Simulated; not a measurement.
# TeS3: one candidate structure

Aim: relax TeS3 from this start, Cu3Au (L1_2) type (Pm-3m, No. 221), and see where it ends.

Computed with an electronic-structure code (DFT PBE, scalar-relativistic, plane waves, PAW, unless a step's input says otherwise).

## Step 1: Starting point

Symmetry: Pm-3m, No. 221, cubic system. The conventional cell has a = 4.544 Å, b = 4.544 Å, c = 4.544 Å, α = 90.00°, β = 90.00°, γ = 90.00°. Te (site symmetry m-3m) is surrounded by 12 S at 3.21 Å. S (site symmetry 4/mmm) has 4 Te at 3.21 Å and 8 S at 3.21 Å as nearest neighbours.

As a file:

```cif
data_structure
_symmetry_space_group_name_H-M 'Pm-3m'
_symmetry_Int_Tables_number 221
_cell_length_a 4.5445
_cell_length_b 4.5445
_cell_length_c 4.5445
_cell_angle_alpha 90.000
_cell_angle_beta 90.000
_cell_angle_gamma 90.000
_cell_volume 93.85
loop_
_atom_site_label
_atom_site_type_symbol
_atom_site_symmetry_multiplicity
_atom_site_Wyckoff_symbol
_atom_site_fract_x
_atom_site_fract_y
_atom_site_fract_z
_atom_site_occupancy
Te1 Te 1 a 0.00000 0.00000 0.00000 1
S1 S 3 c 0.00000 0.50000 0.50000 1
```

## Step 2: Probe: one point at the start

File input.yaml:

```yaml
crystal:
  lattice:
    - [4.5444630667, 0.0, 0.0]
    - [0.0, 4.5444630667, 0.0]
    - [0.0, 0.0, 4.5444630667]
  atoms:
    - { symbol: Te, position: [0.0, 0.0, 0.0] }
    - { symbol: S, position: [0.0, 0.5, 0.5] }
    - { symbol: S, position: [0.5, 0.0, 0.5] }
    - { symbol: S, position: [0.5, 0.5, 0.0] }
basis:
  ecutwfc: 420
kpoints:
  mp_grid: { grid: [4, 4, 4] }
hamiltonian:
  xc: pbe
scf:
  occupations: { method: gaussian, width: 0.1 }
  lower_state_search: "off"
output:
  forces: true
  stress: true
  eigenvalues: true
```

Run with:

```
$ dft run input.yaml --threads 1 --pin off --max-ram 2560MiB --backend cpu --events-out ev --progress --plain --runs-dir out
```

Output, shortened:

```text
Warning: RAYON_NUM_THREADS=1 ignored (pool sized by the plan → 1); use --threads N
[...]
Pseudopotentials: kind: paw
Pseudopotential: Te, paw, valence charge 16, recommended cutoff 420 eV (normal), Te.paw
Pseudopotential: S, paw, valence charge 6, recommended cutoff 420 eV (normal), S.paw
Functional definition: PBE
[...]
Crystal: 4 atoms, lattice volume = 93.853 Å³
Basis set: ecut = 420 eV, 1839 PW (Γ), exchange–correlation on 64×64×64 points (8 copies of the dense FFT grid, shifted against one another)
Bands: 21, of which v1, the nominal top of the filled ones, is band 17 counted from 1 (16 counted from 0)
Symmetry: 48 space group operations
Space group: Pm-3m (ITA 221), of the structure as read, at distance tolerance 4.5e-5 Å
[...]
Entropy (-TS):   -0.053753 eV (-13.438 meV/atom)
Fermi energy:    6.481048 eV
[...]
--- Forces (eV/Å), atoms counted from 1 ---
  atom   1  Te    -0.00000000     0.00000000    -0.00000000
  atom   2  S      0.00000000    -0.00000000     0.00000000
  atom   3  S      0.00000000    -0.00000000    -0.00000000
  atom   4  S      0.00000000    -0.00000000    -0.00000000
[...]
--- Stress (GPa, compression-positive) ---
       -9.789313       0.000000       0.000000
        0.000000      -9.789313       0.000000
       -0.000000       0.000000      -9.789313
  P = ⅓ Tr σ = -9.7893 GPa (-97.893 kbar)
--- Band table (eV; the first three rows and the last of 10) ---
  k-point 0: bands = ["-31.2550", "-31.2550", "-31.2512", "-31.2512", "-31.2512", "-7.4206", "-4.4104", "-4.4104", "-3.2505", "2.0402", "2.0402", "2.0402", "5.6234", "5.6234", "5.6234", "6.2068", "6.2068", "6.2068", "8.8571", "8.8571", "8.8571"]
[...]
```

It took 1.3 s on 1 thread of Arm Neoverse V2, shared host; peak memory 0.31 GiB.

The probe gives pressure -9.8 GPa, largest force 0.00 eV/Å, gap on this mesh none (metal). Stress or forces are large, so a loose relaxation on a coarse mesh comes first.

## Step 3: Coarse relaxation

input.yaml: that of step 2 with these lines changed.

```diff
@@ -23 +23,6 @@
   eigenvalues: true
+relax:
+  adjacent_minimum: "off"
+  f_tol: 0.04
+  max_steps: 70
+  cell: { stress_tol: 0.4 }
```

Run with:

```
$ dft run input.yaml --threads 1 --pin off --max-ram 2560MiB --backend cpu --events-out ev --progress --plain --runs-dir out
```

Output:

```text
Warning: RAYON_NUM_THREADS=1 ignored (pool sized by the plan → 1); use --threads N
Engine: dft, aarch64-unknown-linux-gnu
Pseudopotentials: kind: paw
Pseudopotential: Te, paw, valence charge 16, recommended cutoff 420 eV (normal), Te.paw
Pseudopotential: S, paw, valence charge 6, recommended cutoff 420 eV (normal), S.paw
Functional definition: PBE
  parameter kappa = 0.804
  parameter beta = 0.06672455060314922
  exchange = pbe_x(kappa = kappa, mu = beta*pi^2/3)
  correlation = pbe_c(beta = beta)
Crystal: 4 atoms, lattice volume = 93.853 Å³
Basis set: ecut = 420 eV, 1839 PW (Γ), exchange–correlation on 64×64×64 points (8 copies of the dense FFT grid, shifted against one another)
Bands: 21, of which v1, the nominal top of the filled ones, is band 17 counted from 1 (16 counted from 0)
Symmetry: 48 space group operations
Space group: Pm-3m (ITA 221), of the structure as read, at distance tolerance 4.5e-5 Å
k-points: 10 of 64
Non-local potential: Te, projectors of the file, l = 0: 2, l = 1: 2, l = 2: 2, l = 3: 2
Non-local potential: S, projectors of the file, l = 0: 2, l = 1: 2, l = 2: 2
PAW form: soft (Blöchl's): semilocal exchange-correlation on the pseudo side does not see the compensation charge
PAW one-centre angular grid: Te, 590 points (default); XC on 64 Gauss nodes
PAW one-centre angular grid: S, 110 points (default); XC on 64 Gauss nodes
Initial density: superposition of atomic densities (neutral atoms: chi_scale 0, normalization atom), corrected by the library's trained network
Initial wavefunctions: pseudopotential atomic-orbital guess
Functional: x = pbe(κ = 0.804, μ = 0.2195149727645171), c = pbe(β = 0.06672455060314922)
SCF iter   1: F=—  HF=-9681.676330 eV  |F-HF|=—  |Δ(HF+E_count)|=         —  Δρ=3.26e-3  dr2=7.93e-3  ethr=1.77e-3  ⟨swp⟩=6.3  Hψ=977  notcnv=0
preconditioner: auto → Kerker (q_TF=auto, 2.304 Å⁻¹)  [metal: Δε(μ)=0.039 eV  Ē_g=6.376 eV  σ=0.100 eV  W_gap=0.21  n_scr=18 (ndim 8)  ℏωp=18.8 eV  f_vac=0.000  D(μ)=10.61/eV (n_scr^D=146)]
SCF iter   2: F=—  HF=-9681.673665 eV  |F-HF|=—  |Δ(HF+E_count)|=   2.66e-3  Δρ=1.32e-3  dr2=1.68e-3  ethr=2.33e-5  ⟨swp⟩=2.3  Hψ=394  notcnv=0
SCF iter   3: F=—  HF=-9681.673591 eV  |F-HF|=—  |Δ(HF+E_count)|=   7.41e-5  Δρ=3.29e-4  dr2=1.11e-4  ethr=4.94e-6  ⟨swp⟩=2.5  Hψ=367  notcnv=0
SCF iter   4: F=—  HF=-9681.673597 eV  |F-HF|=—  |Δ(HF+E_count)|=   6.10e-6  Δρ=1.71e-4  dr2=3.95e-5  ethr=3.25e-7  ⟨swp⟩=1.6  Hψ=259  notcnv=0
SCF iter   5: F=—  HF=-9681.674032 eV  |F-HF|=—  |Δ(HF+E_count)|=   4.34e-4  Δρ=4.78e-5  dr2=2.65e-6  ethr=1.16e-7  ⟨swp⟩=2.5  Hψ=321  notcnv=0
SCF iter   6: F=—  HF=-9681.674032 eV  |F-HF|=—  |Δ(HF+E_count)|=   7.14e-7  Δρ=1.62e-5  dr2=3.38e-7  ethr=7.79e-9  ⟨swp⟩=2.1  Hψ=349  notcnv=0
SCF iter   7: F=-9681.674033 eV  HF=-9681.674033 eV  |F-HF|=2.61e-9  |Δ(HF+E_count)|=   2.61e-7  Δρ=1.86e-6  dr2=3.87e-9  ethr=2.94e-10  ⟨swp⟩=5.9  Hψ=844  notcnv=0
SCF 1 converged in 7 iterations: F = -9681.674033 eV  dr2 = 3.87e-9
relax step   1: F+E_penalty+E_count = -9681.67403263 eV  Δ(F+E_penalty+E_count) = +0.000e0 eV  max|allowed force component| = 7.305e-30 eV/Å  Δτ_max = 0.0000 Å  P = -9.789 GPa  Ω = 93.853 Å³  (7 SCF iters, dr2 threshold 1.00e-7 eV, accepted)
Crystal: 4 atoms, lattice volume = 80.785 Å³
Basis set: ecut = 420 eV, 1575 PW (Γ), exchange–correlation on 64×64×64 points (8 copies of the dense FFT grid, shifted against one another)
Initial density: handed on by an earlier stage of this run
Initial wavefunctions: those handed on with the density
iter 1 solved again at ethr=4.13e-5 eV; its pass at ethr=3.10e-3 eV (dr2=1.40e-2 eV) is discarded
SCF iter   1: F=—  HF=-9682.311846 eV  |F-HF|=—  |Δ(HF+E_count)|=         —  Δρ=3.57e-3  dr2=1.38e-2  ethr=4.13e-5  ⟨swp⟩=2.0  Hψ=1282  notcnv=0
preconditioner: auto → Kerker (q_TF=auto, 2.362 Å⁻¹)  [metal: Δε(μ)=0.075 eV  Ē_g=7.051 eV  σ=0.100 eV  W_gap=0.38  n_scr=18 (ndim 8)  ℏωp=20.2 eV  f_vac=0.000  D(μ)=7.27/eV (n_scr^D=80)]
SCF iter   2: F=—  HF=-9682.310251 eV  |F-HF|=—  |Δ(HF+E_count)|=   1.59e-3  Δρ=2.12e-3  dr2=5.55e-3  ethr=4.06e-5  ⟨swp⟩=1.0  Hψ=210  notcnv=0
SCF iter   3: F=—  HF=-9682.309577 eV  |F-HF|=—  |Δ(HF+E_count)|=   6.74e-4  Δρ=3.17e-4  dr2=9.79e-5  ethr=1.63e-5  ⟨swp⟩=2.0  Hψ=319  notcnv=0
SCF iter   4: F=—  HF=-9682.309856 eV  |F-HF|=—  |Δ(HF+E_count)|=   2.79e-4  Δρ=8.09e-5  dr2=7.12e-6  ethr=2.88e-7  ⟨swp⟩=2.3  Hψ=376  notcnv=0
SCF iter   5: F=—  HF=-9682.309858 eV  |F-HF|=—  |Δ(HF+E_count)|=   2.27e-6  Δρ=2.50e-5  dr2=6.15e-7  ethr=2.09e-8  ⟨swp⟩=2.8  Hψ=384  notcnv=0
SCF iter   6: F=-9682.309858 eV  HF=-9682.309858 eV  |F-HF|=1.31e-9  |Δ(HF+E_count)|=   3.75e-7  Δρ=6.37e-6  dr2=4.65e-8  ethr=1.18e-9  ⟨swp⟩=5.4  Hψ=884  notcnv=0
SCF 2 converged in 6 iterations: F = -9682.309858 eV  dr2 = 4.65e-8
relax step   2: F+E_penalty+E_count = -9682.30985833 eV  Δ(F+E_penalty+E_count) = -6.358e-1 eV  max|allowed force component| = 7.971e-31 eV/Å  Δτ_max = 0.0000 Å  P = -4.929 GPa  Ω = 80.785 Å³  energy of the carried Pulay correction = +9.907e-4 eV  (6 SCF iters, dr2 threshold 4.00e-7 eV, accepted)
Crystal: 4 atoms, lattice volume = 70.831 Å³
Basis set: ecut = 420 eV, 1357 PW (Γ), exchange–correlation on 64×64×64 points (8 copies of the dense FFT grid, shifted against one another)
iter 1 solved again at ethr=3.74e-5 eV; its pass at ethr=3.10e-3 eV (dr2=1.27e-2 eV) is discarded
SCF iter   1: F=—  HF=-9682.365010 eV  |F-HF|=—  |Δ(HF+E_count)|=         —  Δρ=3.61e-3  dr2=1.23e-2  ethr=3.74e-5  ⟨swp⟩=2.0  Hψ=1270  notcnv=0
preconditioner: auto → Resta (q_TF=auto, 2.414 Å⁻¹)  ε∞=8.6  [insulator: Δε(μ)=0.179 eV  Ē_g=7.822 eV  σ=0.100 eV  W_gap=0.68  n_scr=18 (ndim 8)  ℏωp=21.6 eV  f_vac=0.000  D(μ)=5.61/eV (n_scr^D=80)  ε∞_Penn≈8.6]
SCF iter   2: F=—  HF=-9682.362684 eV  |F-HF|=—  |Δ(HF+E_count)|=   2.33e-3  Δρ=1.67e-3  dr2=2.66e-3  ethr=3.61e-5  ⟨swp⟩=1.0  Hψ=210  notcnv=0
SCF iter   3: F=—  HF=-9682.362177 eV  |F-HF|=—  |Δ(HF+E_count)|=   5.08e-4  Δρ=4.02e-4  dr2=1.03e-4  ethr=7.82e-6  ⟨swp⟩=2.7  Hψ=331  notcnv=0
SCF iter   4: F=—  HF=-9682.362194 eV  |F-HF|=—  |Δ(HF+E_count)|=   1.79e-5  Δρ=6.10e-5  dr2=3.18e-6  ethr=3.03e-7  ⟨swp⟩=2.6  Hψ=336  notcnv=0
iter 5 did not close the SCF: its close was put off for the readings that it lacked (scf_convergence_deferred on its scf_iter line)
SCF iter   5: F=-9682.362196 eV  HF=-9682.362196 eV  |F-HF|=9.20e-8  |Δ(HF+E_count)|=   1.29e-6  Δρ=1.82e-5  dr2=2.52e-7  ethr=9.35e-9  ⟨swp⟩=2.8  Hψ=374  notcnv=0
SCF iter   6: F=-9682.362196 eV  HF=-9682.362196 eV  |F-HF|=1.77e-9  |Δ(HF+E_count)|=   1.55e-7  Δρ=2.60e-6  dr2=4.71e-9  ethr=7.42e-10  ⟨swp⟩=3.5  Hψ=925  notcnv=0
SCF 3 converged in 6 iterations: F = -9682.362196 eV  dr2 = 4.71e-9
relax step   3: F+E_penalty+E_count = -9682.36219592 eV  Δ(F+E_penalty+E_count) = -5.234e-2 eV  max|allowed force component| = 5.982e-30 eV/Å  Δτ_max = 0.0000 Å  P = +4.461 GPa  Ω = 70.831 Å³  energy of the carried Pulay correction = +1.851e-3 eV  (6 SCF iters, dr2 threshold 4.00e-7 eV, accepted)
Crystal: 4 atoms, lattice volume = 75.235 Å³
Basis set: ecut = 420 eV, 1419 PW (Γ), exchange–correlation on 64×64×64 points (8 copies of the dense FFT grid, shifted against one another)
iter 1 solved again at ethr=1.15e-5 eV; its pass at ethr=3.10e-3 eV (dr2=3.92e-3 eV) is discarded
SCF iter   1: F=—  HF=-9682.411974 eV  |F-HF|=—  |Δ(HF+E_count)|=         —  Δρ=1.80e-3  dr2=3.64e-3  ethr=1.15e-5  ⟨swp⟩=1.6  Hψ=1234  notcnv=0
preconditioner: auto → Kerker (q_TF=auto, 2.390 Å⁻¹)  [metal: Δε(μ)=0.105 eV  Ē_g=7.460 eV  σ=0.100 eV  W_gap=0.48  n_scr=18 (ndim 8)  ℏωp=21.0 eV  f_vac=0.000  D(μ)=6.24/eV (n_scr^D=80)]
SCF iter   2: F=—  HF=-9682.411381 eV  |F-HF|=—  |Δ(HF+E_count)|=   5.93e-4  Δρ=9.29e-4  dr2=1.10e-3  ethr=1.07e-5  ⟨swp⟩=1.0  Hψ=210  notcnv=0
preconditioner: auto → Resta (q_TF=auto, 2.390 Å⁻¹)  ε∞=8.9  [insulator: Δε(μ)=0.112 eV  Ē_g=7.458 eV  σ=0.100 eV  W_gap=0.51  n_scr=18 (ndim 8)  ℏωp=21.0 eV  f_vac=0.000  D(μ)=6.27/eV (n_scr^D=80)  ε∞_Penn≈8.9]
SCF iter   3: F=—  HF=-9682.411172 eV  |F-HF|=—  |Δ(HF+E_count)|=   2.09e-4  Δρ=2.17e-4  dr2=3.37e-5  ethr=3.24e-6  ⟨swp⟩=2.7  Hψ=334  notcnv=0
SCF iter   4: F=—  HF=-9682.411290 eV  |F-HF|=—  |Δ(HF+E_count)|=   1.18e-4  Δρ=3.85e-5  dr2=1.49e-6  ethr=9.92e-8  ⟨swp⟩=2.5  Hψ=382  notcnv=0
iter 5 did not close the SCF: its close was put off for the readings that it lacked (scf_convergence_deferred on its scf_iter line)
SCF iter   5: F=-9682.411291 eV  HF=-9682.411291 eV  |F-HF|=8.30e-8  |Δ(HF+E_count)|=   4.24e-7  Δρ=1.31e-5  dr2=1.48e-7  ethr=4.37e-9  ⟨swp⟩=2.0  Hψ=356  notcnv=0
SCF iter   6: F=-9682.411291 eV  HF=-9682.411291 eV  |F-HF|=2.35e-9  |Δ(HF+E_count)|=   1.15e-7  Δρ=2.84e-6  dr2=4.36e-9  ethr=4.36e-10  ⟨swp⟩=2.5  Hψ=793  notcnv=0
SCF 4 converged in 6 iterations: F = -9682.411291 eV  dr2 = 4.36e-9
relax step   4: F+E_penalty+E_count = -9682.41129067 eV  Δ(F+E_penalty+E_count) = -4.909e-2 eV  max|allowed force component| = 2.367e-30 eV/Å  Δτ_max = 0.0000 Å  P = -0.581 GPa  Ω = 75.235 Å³  energy of the carried Pulay correction = +1.458e-3 eV  (6 SCF iters, dr2 threshold 4.00e-7 eV, accepted)
Crystal: 4 atoms, lattice volume = 74.658 Å³
iter 1 solved again at ethr=1.91e-7 eV; its pass at ethr=3.10e-3 eV (dr2=6.51e-5 eV) is discarded
SCF iter   1: F=—  HF=-9682.412338 eV  |F-HF|=—  |Δ(HF+E_count)|=         —  Δρ=2.19e-4  dr2=4.99e-5  ethr=1.91e-7  ⟨swp⟩=2.9  Hψ=1203  notcnv=0
preconditioner: auto → Resta (q_TF=auto, 2.393 Å⁻¹)  ε∞=8.9  [insulator: Δε(μ)=0.125 eV  Ē_g=7.502 eV  σ=0.100 eV  W_gap=0.56  n_scr=18 (ndim 8)  ℏωp=21.1 eV  f_vac=0.000  D(μ)=6.20/eV (n_scr^D=80)  ε∞_Penn≈8.9]
SCF iter   2: F=—  HF=-9682.412419 eV  |F-HF|=—  |Δ(HF+E_count)|=   8.04e-5  Δρ=1.02e-4  dr2=1.13e-5  ethr=1.47e-7  ⟨swp⟩=1.0  Hψ=210  notcnv=0
SCF iter   3: F=—  HF=-9682.412417 eV  |F-HF|=—  |Δ(HF+E_count)|=   1.99e-6  Δρ=2.48e-5  dr2=4.07e-7  ethr=3.32e-8  ⟨swp⟩=2.7  Hψ=334  notcnv=0
iter 4 did not close the SCF: its close was put off for the readings that it lacked (scf_convergence_deferred on its scf_iter line)
SCF iter   4: F=-9682.412417 eV  HF=-9682.412417 eV  |F-HF|=1.28e-9  |Δ(HF+E_count)|=   6.48e-8  Δρ=4.22e-6  dr2=1.61e-8  ethr=1.20e-9  ⟨swp⟩=2.6  Hψ=376  notcnv=0
iter 5 did not close the SCF: its close was put off for the readings that it lacked (scf_convergence_deferred on its scf_iter line)
SCF iter   5: F=-9682.412417 eV  HF=-9682.412417 eV  |F-HF|=7.91e-10  |Δ(HF+E_count)|=   5.08e-9  Δρ=1.40e-6  dr2=1.59e-9  ethr=4.73e-11  ⟨swp⟩=2.0  Hψ=353  notcnv=0
SCF iter   6: F=-9682.412417 eV  HF=-9682.412417 eV  |F-HF|=2.18e-11  |Δ(HF+E_count)|=   1.18e-9  Δρ=2.50e-7  dr2=3.73e-11  ethr=4.68e-12  ⟨swp⟩=1.3  Hψ=577  notcnv=0
SCF 5 converged in 6 iterations: F = -9682.412417 eV  dr2 = 3.73e-11
relax step   5: F+E_penalty+E_count = -9682.41241673 eV  Δ(F+E_penalty+E_count) = -1.126e-3 eV  max|allowed force component| = 5.013e-31 eV/Å  Δτ_max = 0.0000 Å  P = -0.012 GPa  Ω = 74.658 Å³  energy of the carried Pulay correction = +1.508e-3 eV  (6 SCF iters, dr2 threshold 4.00e-7 eV, accepted)
Basis set: ecut = 420 eV, 1419 PW (Γ), exchange–correlation on 60×60×60 points (8 copies of the dense FFT grid, shifted against one another)
Initial wavefunctions: pseudopotential atomic-orbital guess (no wavefunctions were taken with the density)
iter 1 solved again at ethr=1.31e-7 eV; its pass at ethr=3.10e-3 eV (dr2=4.45e-5 eV) is discarded
SCF iter   1: F=—  HF=-9682.410561 eV  |F-HF|=—  |Δ(HF+E_count)|=         —  Δρ=1.17e-4  dr2=1.30e-6  ethr=1.31e-7  ⟨swp⟩=3.0  Hψ=1620  notcnv=0
preconditioner: auto → Resta (q_TF=auto, 2.393 Å⁻¹)  ε∞=8.9  [insulator: Δε(μ)=0.124 eV  Ē_g=7.503 eV  σ=0.100 eV  W_gap=0.55  n_scr=18 (ndim 8)  ℏωp=21.1 eV  f_vac=0.000  D(μ)=6.19/eV (n_scr^D=80)  ε∞_Penn≈8.9]
SCF iter   2: F=—  HF=-9682.410969 eV  |F-HF|=—  |Δ(HF+E_count)|=   4.09e-4  Δρ=5.96e-5  dr2=3.32e-7  ethr=3.82e-9  ⟨swp⟩=2.1  Hψ=342  notcnv=0
SCF iter   3: F=—  HF=-9682.410970 eV  |F-HF|=—  |Δ(HF+E_count)|=   9.89e-7  Δρ=1.13e-5  dr2=2.27e-8  ethr=9.76e-10  ⟨swp⟩=2.0  Hψ=354  notcnv=0
SCF iter   4: F=—  HF=-9682.410970 eV  |F-HF|=—  |Δ(HF+E_count)|=   2.97e-8  Δρ=1.40e-6  dr2=2.91e-9  ethr=6.69e-11  ⟨swp⟩=2.1  Hψ=310  notcnv=0
iter 5 did not close the SCF: its close was put off for the readings that it lacked (scf_convergence_deferred on its scf_iter line)
SCF iter   5: F=-9682.410970 eV  HF=-9682.410970 eV  |F-HF|=8.19e-11  |Δ(HF+E_count)|=  4.75e-10  Δρ=3.31e-7  dr2=1.07e-10  ethr=8.57e-12  ⟨swp⟩=1.8  Hψ=248  notcnv=0
SCF iter   6: F=-9682.410970 eV  HF=-9682.410970 eV  |F-HF|=1.82e-12  |Δ(HF+E_count)|=  1.82e-11  Δρ=6.90e-8  dr2=2.74e-12  ethr=1.00e-12  ⟨swp⟩=2.6  Hψ=631  notcnv=0
SCF 6 converged in 6 iterations: F = -9682.410970 eV  dr2 = 2.74e-12
relax step   6: F+E_penalty+E_count = -9682.41097033 eV  Δ(F+E_penalty+E_count) = +1.446e-3 eV  max|allowed force component| = 9.614e-31 eV/Å  Δτ_max = 0.0000 Å  P = -0.013 GPa  Ω = 74.658 Å³  stress off target by 1.35e-2 GPa  SCF on the basis re-selected at this cell (its energy is not comparable with the rows above)  (6 SCF iters)
basis re-selected at this cell: Δ(F+E_penalty+E_count) = +1.446e-3 eV, ΔP = -0.002 GPa vs the last step (what re-selecting the basis moved, of the pressure what is left beyond the Pulay correction that the steps carried, after the strain that the cell walked since its last selection, with what the two solves' SCF thresholds leave and, on support functions, any second-order correction that the steps lacked; it is no measure of the basis error at this ecutwfc). The dense FFT grid was sized anew with the basis: this SCF ran on 30×30×30 points, the steps before it on 32×32×32, so part of this shift can come from that change (see relax.cell in the input reference). This SCF's stress stands 1.35e-2 GPa from its target on what of the cell is left free (relax.cell.stress_tol is 4.00e-1 GPa) and its largest allowed force component is 9.61e-31 eV/Å (relax.f_tol is 4.00e-2 eV/Å): within both
SCF converged after 6 iterations
Free energy (F): -9682.410970 eV
Harris-Foulkes:  -9682.410970 eV  (|F-HF|=1.82e-12)
Internal energy: -9682.380016 eV  (E = F + TS)
E sigma→0 (E₀):  -9682.395493 eV
Entropy (-TS):   -0.030954 eV (-7.738 meV/atom)
Fermi energy:    9.868068 eV
--- Per-component energies (eV) ---
  E_band       = -186.254550
  E_kinetic    = 493.692502
  E_local      = -1346.290725  (includes V_loc(G=0)·N_el)
  E_nonlocal   = -223.407248
  E_hartree    = 822.780280
  E_xc         = -412.489352
  E_vxc        = -362.531170  (∫ρ·V_xc dr)
  E_paw        = -6461.889745  (= ΣΔE_a)
  E_vpaw       = -393.278278  (= ΣTr[D̂ρ^β])
  E_aug_tail   = -0.000147  (compensation charges beyond the density's cutoff)
  E_ewald      = -2554.775580
  E_smearing   = -0.030954  (= −TS)
  E_closure    = 0.000000  (closes the sum)
  Σ components = -9682.410970   (vs F -9682.410970, Δ=0.00e0)
--- Forces (eV/Å), atoms counted from 1 ---
  atom   1  Te     0.00000000     0.00000000     0.00000000
  atom   2  S     -0.00000000    -0.00000000    -0.00000000
  atom   3  S     -0.00000000    -0.00000000     0.00000000
  atom   4  S      0.00000000     0.00000000     0.00000000
  max |Σ_I F_I| component: 8.87e-31 eV/Å
--- Stress (GPa, compression-positive) ---
       -0.013486      -0.000000      -0.000000
       -0.000000      -0.013486      -0.000000
       -0.000000      -0.000000      -0.013486
  P = ⅓ Tr σ = -0.0135 GPa (-0.135 kbar)
--- Band table (eV; the first three rows and the last of 10) ---
  k-point 0: bands = ["-28.0270", "-28.0270", "-28.0218", "-28.0218", "-28.0218", "-5.8409", "-1.1618", "-1.1618", "0.4162", "3.9988", "3.9988", "3.9988", "8.7088", "8.7088", "8.7088", "9.6259", "9.6259", "9.6259", "13.4268", "13.4268", "13.4268"]
  k-point 1: bands = ["-28.0269", "-28.0260", "-28.0221", "-28.0221", "-28.0218", "-5.3929", "-2.2278", "-1.0929", "0.0800", "4.4671", "4.4671", "5.9383", "7.7485", "7.7485", "7.9524", "8.6872", "9.6136", "9.6136", "11.9104", "12.4475", "12.4475"]
  k-point 2: bands = ["-28.0269", "-28.0251", "-28.0223", "-28.0223", "-28.0218", "-4.1014", "-4.0927", "-1.0209", "0.0811", "5.7263", "5.7263", "5.9143", "5.9143", "7.3679", "7.9564", "9.0586", "9.1096", "10.2606", "10.2606", "11.3146", "11.3146"]
  k-point 9: bands = ["-28.0240", "-28.0240", "-28.0229", "-28.0229", "-28.0229", "-2.3807", "-2.3807", "-2.3807", "-1.3373", "2.8874", "2.8874", "2.8874", "3.6668", "10.9578", "10.9578", "10.9578", "11.2904", "11.2904", "13.3293", "13.3293", "13.3293"]
--- Relaxed structure (5 steps of the walk, 5 accepted, 1 SCFs on fresh bases) ---
  F+E_penalty+E_count = -9682.41097033 eV   max|allowed force component| = 9.614e-31 eV/Å   (the final SCF, on the basis selected at the relaxed cell)
  cell:  # Å, volume = 74.6578 Å³
    - [4.21073977956782, 3.4345750674905704e-33, -1.0592614694129797e-33]
    - [1.380249793477519e-33, 4.210739779567819, 0.0]
    - [-1.0592614694129797e-33, 0.0, 4.210739779567819]
  atoms:
    - { symbol: Te, position: [-5.738918096034261e-36, -3.0901866670936024e-36, -4.414552381561176e-36] }
    - { symbol: S, position: [-2.2072761907737857e-36, 0.5, 0.5] }
    - { symbol: S, position: [0.5, 4.41455238160757e-37, 0.5] }
    - { symbol: S, position: [0.5, 0.5, -8.829104763105449e-37] }
```

Run time: 8 s. Hardware: 1 thread of Arm Neoverse V2, shared host; peak memory 0.33 GiB.

Relaxation path:

| step | energy from step 1 (eV/cell) | largest force component (eV/Å) | pressure (GPa) | volume (Å³) |
| --- | --- | --- | --- | --- |
| 1 | 0.0000 | 0.0000 | -9.79 | 93.85 |
| 2 | -0.6358 | 0.0000 | -4.93 | 80.79 |
| 3 | -0.6882 | 0.0000 | 4.46 | 70.83 |
| 4 | -0.7373 | 0.0000 | -0.58 | 75.23 |
| 5 | -0.7384 | 0.0000 | -0.01 | 74.66 |
| 6 | -0.7369 | 0.0000 | -0.01 | 74.66 |

Step 1 is the start. Step 6 repeats the geometry before it on a plane-wave basis chosen anew for that cell, so its energy need not be comparable with the rows above.

|  | before | after | change |
| --- | --- | --- | --- |
| a (Å) | 4.544 | 4.211 | -7.3 % |
| b (Å) | 4.544 | 4.211 | -7.3 % |
| c (Å) | 4.544 | 4.211 | -7.3 % |
| volume (Å³/atom) | 23.46 | 18.66 | -20.5 % |
| shortest distance (Å) | 3.213 | 2.977 | -7.3 % |
| space group (0.01 Å) | Pm-3m | Pm-3m | same |

The run keeps the 48 symmetry operations of the start, so it could not have lowered the symmetry.

(Part 1 of 3 ends here.)
